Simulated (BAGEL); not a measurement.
# ROHF/6-311+G(d,p) (density fitting with qzvpp-jkfit) run of CH2NOSi (SMILES O=C=N[SiH2])

Aim: the vertical doublet–quartet gap of CH2NOSi at ROHF/6-311+G** (density fitting with qzvpp-jkfit), from 2 runs. 

The calculation is run with BAGEL 1.2.2.

31 further runs of the same task are left out: 1 that didn't finish, 30 set aside as unsound or not needed.

## 1. The system as given

CH2NOSi: 6 atoms, total charge 0, spin state doublet. As SMILES, `O=C=N[SiH2]`. The coordinates come from a PBE0-D4/def2-TZVP relaxation.

Bond lengths: O1–C2 1.164 Å, C2–N3 1.195 Å, N3–Si4 1.706 Å, Si4–H5 1.486 Å, Si4–H6 1.486 Å. Angles: O1–C2–N3 178.3°, C2–N3–Si4 162.2°, N3–Si4–H5 108.6°, N3–Si4–H6 108.6°, H5–Si4–H6 111.4°.

## 2. A single-point energy at ROHF/6-311+G(d,p) (density fitting with qzvpp-jkfit)

The input, calc.json:

```json
{ "bagel" : [

{
  "title" : "molecule",
  "basis" : "6-311+gss.json",
  "df_basis" : "qzvpp-jkfit",
  "angstrom" : true,
  "geometry" : [
    { "atom" : "O", "xyz" : [    1.089700,   -2.025700,    1.610400 ] },
    { "atom" : "C", "xyz" : [    0.648500,   -1.177800,    0.945400 ] },
    { "atom" : "N", "xyz" : [    0.216300,   -0.284900,    0.279200 ] },
    { "atom" : "Si", "xyz" : [   -0.683300,    0.591600,   -0.875300 ] },
    { "atom" : "H", "xyz" : [    0.261300,    1.214200,   -1.839100 ] },
    { "atom" : "H", "xyz" : [   -1.490500,    1.618700,   -0.166800 ] }
  ]
},
{
  "title" : "rohf",
  "nopen" : 1
},
{
  "title" : "print",
  "file" : "orbitals.molden",
  "orbitals" : true
}

]}
```

The basis set 6-311+G** is read from a file made from the Basis Set Exchange's data (not shown).

On the command line:

```bash
$ BAGEL_NUM_THREADS=1 BAGEL calc.json > calc.out
```

What it wrote:

```text
* using 1 threads per process

  ===============================================================
  ===============================================================

  *** Geometry ***

  { "atom" : "O", "xyz" : [      2.059235,     -3.828018,      3.043215 ] },
  { "atom" : "C", "xyz" : [      1.225487,     -2.225719,      1.786547 ] },
  { "atom" : "N", "xyz" : [      0.408748,     -0.538383,      0.527612 ] },
  { "atom" : "Si", "xyz" : [     -1.291250,      1.117962,     -1.654077 ] },
  { "atom" : "H", "xyz" : [      0.493785,      2.294505,     -3.475395 ] },
  { "atom" : "H", "xyz" : [     -2.816637,      3.058900,     -0.315206 ] },

  Number of auxiliary basis functions:      393

  Since a DF basis is specified, we compute 2- and 3-index integrals:
    o Being stored without compression. Storage requirement is 0.037 GB

  Number of basis functions:      108
  Number of electrons      :       37

    * METHOD: MOLECULE                             0.18

  *** Open-shell HF ***

  === Nuclear Repulsion ===
   130.1383133111

      * DIIS with orbital gradients will be used.

  === ROHF iteration (6-311+gss.json) ===
      0       -457.01285997          0.05160748           0.12
      1       -457.23154329          0.03386003           0.12
      2       -457.29438143          0.02132358           0.12
      3       -457.32983108          0.00193109           0.12
      4       -457.33093626          0.00092778           0.12
      5       -457.33130355          0.00029117           0.12
      6       -457.33139612          0.00017155           0.12
      7       -457.33142141          0.00006525           0.12
      8       -457.33142540          0.00001319           0.13
      9       -457.33142928          0.00000673           0.12
     10       -457.33142987          0.00000326           0.12
     11       -457.33142973          0.00000093           0.12
     12       -457.33142982          0.00000039           0.12
     13       -457.33142981          0.00000016           0.12
     14       -457.33142980          0.00000007           0.12
     15       -457.33142980          0.00000003           0.12
     16       -457.33142980          0.00000001           0.12
     17       -457.33142980          0.00000001           0.12
    * SCF iteration converged.

    * S^2 (ROHF) is 0.7500

    * Permanent dipole moment:
           (    0.488176,    -0.472765,     0.625197) a.u.

    * METHOD: ROHF                                 2.36

    * METHOD: PRINT                                0.03

  ===============================================================
```

It took 2.7 s on 1 thread of Arm Neoverse V1, shared host; peak memory 0.12 GiB.

## 3. The quartet at the same level

The input, input.json:

```json
{ "bagel": [

{
  "title": "molecule",
  "basis": "6-311+gss.json",
  "df_basis": "qzvpp-jkfit",
  "angstrom": true,
  "geometry": [
    { "atom": "O", "xyz": [       1.089700,      -2.025700,       1.610400 ] },
    { "atom": "C", "xyz": [       0.648500,      -1.177800,       0.945400 ] },
    { "atom": "N", "xyz": [       0.216300,      -0.284900,       0.279200 ] },
    { "atom": "Si", "xyz": [      -0.683300,       0.591600,      -0.875300 ] },
    { "atom": "H", "xyz": [       0.261300,       1.214200,      -1.839100 ] },
    { "atom": "H", "xyz": [      -1.490500,       1.618700,      -0.166800 ] }
  ]
},

{ "title": "rohf", "nopen": 3 },

{ "title": "print", "file": "orbitals.molden", "orbitals": true }

]}
```

The basis set 6-311+G** is read from a file made from the Basis Set Exchange's data (not shown).

On the command line:

```bash
$ BAGEL_NUM_THREADS=1 BAGEL input.json > input.out
```

What it wrote:

```text
* using 1 threads per process

  ===============================================================
  ===============================================================

  *** Geometry ***

  { "atom" : "O", "xyz" : [      2.059235,     -3.828018,      3.043215 ] },
  { "atom" : "C", "xyz" : [      1.225487,     -2.225719,      1.786547 ] },
  { "atom" : "N", "xyz" : [      0.408748,     -0.538383,      0.527612 ] },
  { "atom" : "Si", "xyz" : [     -1.291250,      1.117962,     -1.654077 ] },
  { "atom" : "H", "xyz" : [      0.493785,      2.294505,     -3.475395 ] },
  { "atom" : "H", "xyz" : [     -2.816637,      3.058900,     -0.315206 ] },

  Number of auxiliary basis functions:      393

  Since a DF basis is specified, we compute 2- and 3-index integrals:
    o Being stored without compression. Storage requirement is 0.037 GB

  Number of basis functions:      108
  Number of electrons      :       37

    * METHOD: MOLECULE                             0.17

  *** Open-shell HF ***

  === Nuclear Repulsion ===
   130.1383133111

      * DIIS with orbital gradients will be used.

  === ROHF iteration (6-311+gss.json) ===
      0       -456.39335430          0.06164118           0.12
      1       -455.78084107          0.09326913           0.11
      2       -455.01833612          0.10652294           0.11
      3       -456.90764335          0.02475956           0.11
      4       -456.99905369          0.00969521           0.11
      5       -457.02225391          0.00373841           0.11
      6       -457.03203272          0.00243167           0.12
      7       -457.03783567          0.00170232           0.12
      8       -457.04545021          0.00134912           0.12
      9       -457.05239664          0.00109511           0.12
     10       -457.05707784          0.00081029           0.12
     11       -457.05991471          0.00051647           0.12
     12       -457.06097240          0.00048371           0.12
     13       -457.06213621          0.00030949           0.11
     14       -457.06234549          0.00022705           0.11
     15       -457.06260953          0.00022178           0.12
     16       -457.06285275          0.00018398           0.11
     17       -457.06297108          0.00012693           0.12
     18       -457.06312813          0.00011754           0.12
     19       -457.06317436          0.00004545           0.12
     20       -457.06318748          0.00003071           0.12
     21       -457.06319110          0.00001748           0.12
     22       -457.06319088          0.00001074           0.12
     23       -457.06319098          0.00000377           0.12
     24       -457.06319086          0.00000163           0.12
     25       -457.06319067          0.00000111           0.12
     26       -457.06319062          0.00000081           0.12
     27       -457.06319054          0.00000070           0.12
     28       -457.06319054          0.00000061           0.11
     29       -457.06319054          0.00000055           0.11
     30       -457.06319056          0.00000050           0.11
     31       -457.06319053          0.00000044           0.11
     32       -457.06319054          0.00000042           0.11
     33       -457.06319052          0.00000037           0.11
     34       -457.06319051          0.00000034           0.11
     35       -457.06319052          0.00000033           0.12
     36       -457.06319052          0.00000027           0.12
     37       -457.06319051          0.00000040           0.12
     38       -457.06319052          0.00000017           0.12
     39       -457.06319052          0.00000016           0.12
     40       -457.06319053          0.00000015           0.12
     41       -457.06319053          0.00000013           0.12
     42       -457.06319053          0.00000013           0.11
     43       -457.06319053          0.00000011           0.11
     44       -457.06319053          0.00000011           0.11
     45       -457.06319053          0.00000011           0.11
     46       -457.06319052          0.00000010           0.12
     47       -457.06319052          0.00000012           0.12
     48       -457.06319053          0.00000008           0.12
     49       -457.06319052          0.00000013           0.12
     50       -457.06319052          0.00000012           0.12
     51       -457.06319053          0.00000006           0.12
     52       -457.06319053          0.00000005           0.12
     53       -457.06319053          0.00000004           0.12
     54       -457.06319053          0.00000004           0.11
     55       -457.06319053          0.00000004           0.12
     56       -457.06319052          0.00000003           0.11
     57       -457.06319052          0.00000002           0.11
     58       -457.06319052          0.00000002           0.11
     59       -457.06319052          0.00000002           0.11
     60       -457.06319052          0.00000002           0.11
     61       -457.06319053          0.00000002           0.11
     62       -457.06319053          0.00000002           0.11
     63       -457.06319053          0.00000001           0.11
     64       -457.06319053          0.00000001           0.11
    * SCF iteration converged.

    * S^2 (ROHF) is 3.7500

    * Permanent dipole moment:
           (    0.260988,    -0.893345,     0.483990) a.u.

    * METHOD: ROHF                                 7.69

    * METHOD: PRINT                                0.03

  ===============================================================
```

Wall time 8.1 s (1 thread of Arm Neoverse V1, shared host); peak memory 0.12 GiB.

## 4. Results

Level: ROHF/6-311+G** (density fitting with qzvpp-jkfit).

```
                                        quantity          value
                           doublet: total energy  -457.33143 Eh
                          doublet: dipole moment         2.35 D
                                   doublet: ⟨S²⟩          0.750
                           quartet: total energy  -457.06319 Eh
                          quartet: dipole moment         2.67 D
                                   quartet: ⟨S²⟩          3.750
vertical energy of the quartet above the doublet       7.299 eV
```

**Reading.** At this shape the quartet lies 7.30 eV (168 kcal/mol) above the doublet.
